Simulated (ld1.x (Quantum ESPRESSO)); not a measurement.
# A TM potential for Sm, from input to tests

Aim: build the potential from the settings below, then test how well it stands in for the atom: other configurations, scattering, ghost states and the plane-wave cutoff that it needs.

The numbers are computed with ld1.x (Quantum ESPRESSO) 7.5 (LDA (PW92), scalar-relativistic, spin-unpolarised reference atom).

**1. The atom and the settings**

Typed settings, in words:

| Item | Value |
| --- | --- |
| element | samarium (Sm, Z = 62) |
| type | norm-conserving Troullier–Martins (Kleinman–Bylander form) |
| frozen core | [Xe] |
| valence charge | 8 |
| reference configuration | 4f6 5d0 6s2 6p0 |
| partial waves | 6p (bound, empty): rc 3.50 bohr; 5d (bound, empty): rc 2.90 bohr; 4f (bound): rc 1.30 bohr; 6s (bound): rc 3.90 bohr |
| local potential | the s channel |
| core correction | not asked for |

**2. Generation**

The input, Sm.in:

```
 &input
   title='Sm', zed=62., rel=1, dft='PW', iswitch=3,
   config='[Xe] 4f6 5d0 6s2 6p0',
   nld=4, rlderiv=4.25, eminld=-2.0, emaxld=5.0, deld=0.02
 /
 &inputp
   pseudotype=2, tm=.true., lloc=0,
   nlcc=.false.,
   file_pseudopw='Sm.UPF', file_wfcaegen='ae.wfc', file_wfcncgen='nc.wfc', file_beta='beta', file_chi='chi'
 /
4
6P  2  1   0.00   0.00  3.50  3.50  0.0
5D  3  2   0.00   0.00  2.90  2.90  0.0
4F  4  3   6.00   0.00  1.30  1.30  0.0
6S  1  0   2.00   0.00  3.90  3.90  0.0
 &test
   configts(1)='4f6 5d0 6s2 6p0'
 /
```

On the command line:

```bash
$ ld1.x < Sm.in > Sm.out
```

What the program wrote to Sm.out (without the banner and most projector matrices):

```text
     Program LD1 v.7.5
     --------------------------- All-electron run ----------------------------

     Sm
     scalar relativistic calculation

     atomic number is 62.00
     dft =PW   lsd =0 sic =0 latt =0  beta=0.20 tr2=1.0E-14
     Exchange-correlation= PW
                           (   1   4   0   0   0   0   0)
     mesh =1259 r(mesh) =  99.27220 a.u. xmin = -7.00 dx = 0.01250
     1 Ry =  13.60569312 eV, c = 137.03599908

     n l     nl                  e(Ry)          e(Ha)          e(eV)
     1 0     1S 1( 2.00)     -3427.6027     -1713.8014    -46634.9109
     2 0     2S 1( 2.00)      -560.1818      -280.0909     -7621.6614
     2 1     2P 1( 6.00)      -499.9238      -249.9619     -6801.8101
     3 0     3S 1( 2.00)      -122.6938       -61.3469     -1669.3342
     3 1     3P 1( 6.00)      -103.8567       -51.9284     -1413.0428
     4 0     4S 1( 2.00)       -24.3427       -12.1714      -331.1996
     4 1     4P 1( 6.00)       -18.1484        -9.0742      -246.9209
     3 2     3D 1(10.00)       -78.2968       -39.1484     -1065.2823
     5 0     5S 1( 2.00)        -3.1893        -1.5947       -43.3931
     5 1     5P 1( 6.00)        -1.7142        -0.8571       -23.3234
     4 2     4D 1(10.00)        -9.4573        -4.7287      -128.6736
     4 3     4F 1( 6.00)        -0.1960        -0.0980        -2.6673
     5 2     5D 1( 0.00)        -0.1347        -0.0674        -1.8328
     6 0     6S 1( 2.00)        -0.2735        -0.1368        -3.7214
     6 1     6P 1( 0.00)        -0.0922        -0.0461        -1.2550

     final scf error:  6.2E-15 reached in  29 iterations

     Etot =  -20839.994721 Ry,  -10419.997361 Ha, -283542.572859 eV

     Ekin =   22272.829290 Ry,   11136.414645 Ha,  303037.280302 eV
     Encl =  -50748.692257 Ry,  -25374.346129 Ha, -690471.133245 eV
     Eh   =    8091.892247 Ry,    4045.946123 Ha,  110095.802692 eV
     Exc  =    -456.024001 Ry,    -228.012000 Ha,   -6204.522608 eV

     normalization and overlap integrals

     s(1S/1S) =  1.000000  <r> =   0.0228  <r2> =    0.0007  r(max) =   0.0144
     s(2S/2S) =  1.000000  <r> =   0.0971  <r2> =    0.0111  r(max) =   0.0819
     s(2P/2P) =  1.000000  <r> =   0.0855  <r2> =    0.0089  r(max) =   0.0662
     s(3S/3S) =  1.000000  <r> =   0.2552  <r2> =    0.0744  r(max) =   0.2341
     s(3P/3P) =  1.000000  <r> =   0.2535  <r2> =    0.0745  r(max) =   0.2283
     s(4S/4S) =  1.000000  <r> =   0.5794  <r2> =    0.3791  r(max) =   0.5408
     s(4P/4P) =  1.000000  <r> =   0.6136  <r2> =    0.4284  r(max) =   0.5615
     s(3D/3D) =  1.000000  <r> =   0.2311  <r2> =    0.0628  r(max) =   0.1869
     s(5S/5S) =  1.000000  <r> =   1.4085  <r2> =    2.2350  r(max) =   1.2654
     s(5P/5P) =  1.000000  <r> =   1.6629  <r2> =    3.1514  r(max) =   1.4339
     s(4D/4D) =  1.000000  <r> =   0.6710  <r2> =    0.5229  r(max) =   0.5903
     s(4F/4F) =  1.000001  <r> =   1.0180  <r2> =    1.4665  r(max) =   0.6129
     s(5D/5D) =  1.000000  <r> =   3.2915  <r2> =   13.5869  r(max) =   2.1932
     s(6S/6S) =  1.000000  <r> =   4.2610  <r2> =   20.6451  r(max) =   3.6160
     s(6P/6P) =  1.000000  <r> =   5.9583  <r2> =   40.7716  r(max) =   4.9425

     ------------------------ End of All-electron run ------------------------

     --------------------- Generating NC pseudopotential ---------------------

      Generating local pot.: lloc=0, matching radius rcloc =   3.9000

      Wfc   6P  rcut= 3.483  Using Troullier-Martins method

      Wfc   5D  rcut= 2.924  Using Troullier-Martins method

      Wfc   4F  rcut= 1.314  Using Troullier-Martins method

     ------------------- End of pseudopotential generation -------------------

     [... the all-electron block is printed once more ...]


     Computing logarithmic derivative in   4.22760

       Warning: n=4, l=3 expected 0 nodes, found 1
       Setting wfc to zero for this iteration
       (This warning will only be printed once per wavefunction)

     Computing logarithmic derivative in   4.22760
     Computing the partial wave expansion
       no projector for channel:   0
     R is outside the sphere for l=    1 j= 0.00
     R is outside the sphere for l=    2 j= 0.00
     R is outside the sphere for l=    3 j= 0.00

     ---------------------- Testing the pseudopotential ----------------------

     Sm
     scalar relativistic calculation

     atomic number is 62.00   valence charge is  8.00
     dft =PW   lsd =0 sic =0 latt =0  beta=0.20 tr2=1.0E-14
     mesh =1259 r(mesh) =  99.27220 xmin = -7.00 dx = 0.01250

     n l     nl             e AE (Ry)        e PS (Ry)    De AE-PS (Ry)
     4 3     4F   1( 6.00)       -0.19604       -0.19603       -0.00001
     3 2     5D   1( 0.00)       -0.13471       -0.13471       -0.00000
     1 0     6S   1( 2.00)       -0.27352       -0.27352        0.00000
     2 1     6P   1( 0.00)       -0.09224       -0.09224       -0.00000

     eps = 2.9E-15  iter = 13

     Etot =  -20839.994721 Ry,  -10419.997361 Ha, -283542.572859 eV
     Etotps =   -38.916340 Ry,     -19.458170 Ha,    -529.483780 eV

     Ekin =     147.775864 Ry,      73.887932 Ha,    2010.593052 eV
     Encl =     -64.332512 Ry,     -32.166256 Ha,    -875.288419 eV
     Ehrt =      39.767624 Ry,      19.883812 Ha,     541.066085 eV
     Ecxc =      -8.253422 Ry,      -4.126711 Ha,    -112.293532 eV
     Epseu=    -153.873893 Ry,     -76.936946 Ha,   -2093.560966 eV

     ---------------------- End of pseudopotential test ----------------------
```

Run time: 2.9 s. Hardware: 1 thread of Neoverse-V1, shared host. (Generation and the later configuration tests together.)

Partial waves on a coarse radial grid (AE all-electron, PS pseudo):

```
r (bohr)    6p AE   6p PS
   0.195  -0.0705  0.0035
   0.390   0.0833  0.0133
   0.585   0.0791  0.0282
   0.780  -0.0361  0.0461
   0.975  -0.1346  0.0646
   1.170  -0.1810  0.0819
   1.365  -0.1804  0.0970
   1.560  -0.1475  0.1097
   1.755  -0.0956  0.1213
   1.950  -0.0346  0.1333
   2.145   0.0291  0.1476
   2.340   0.0913  0.1663
   2.535   0.1498  0.1905
   2.730   0.2031  0.2210
   2.925   0.2509  0.2564
   3.120   0.2929  0.2938
   3.315   0.3293  0.3294
   3.510   0.3602  0.3602
   3.705   0.3861  0.3861
   3.900   0.4071  0.4071
   4.095   0.4236  0.4236
   4.290   0.4361  0.4361
   4.485   0.4448  0.4448
   4.680   0.4502  0.4502
   4.875   0.4526  0.4526
   5.070   0.4523  0.4523
```

(Continued in part 2 of 2.)
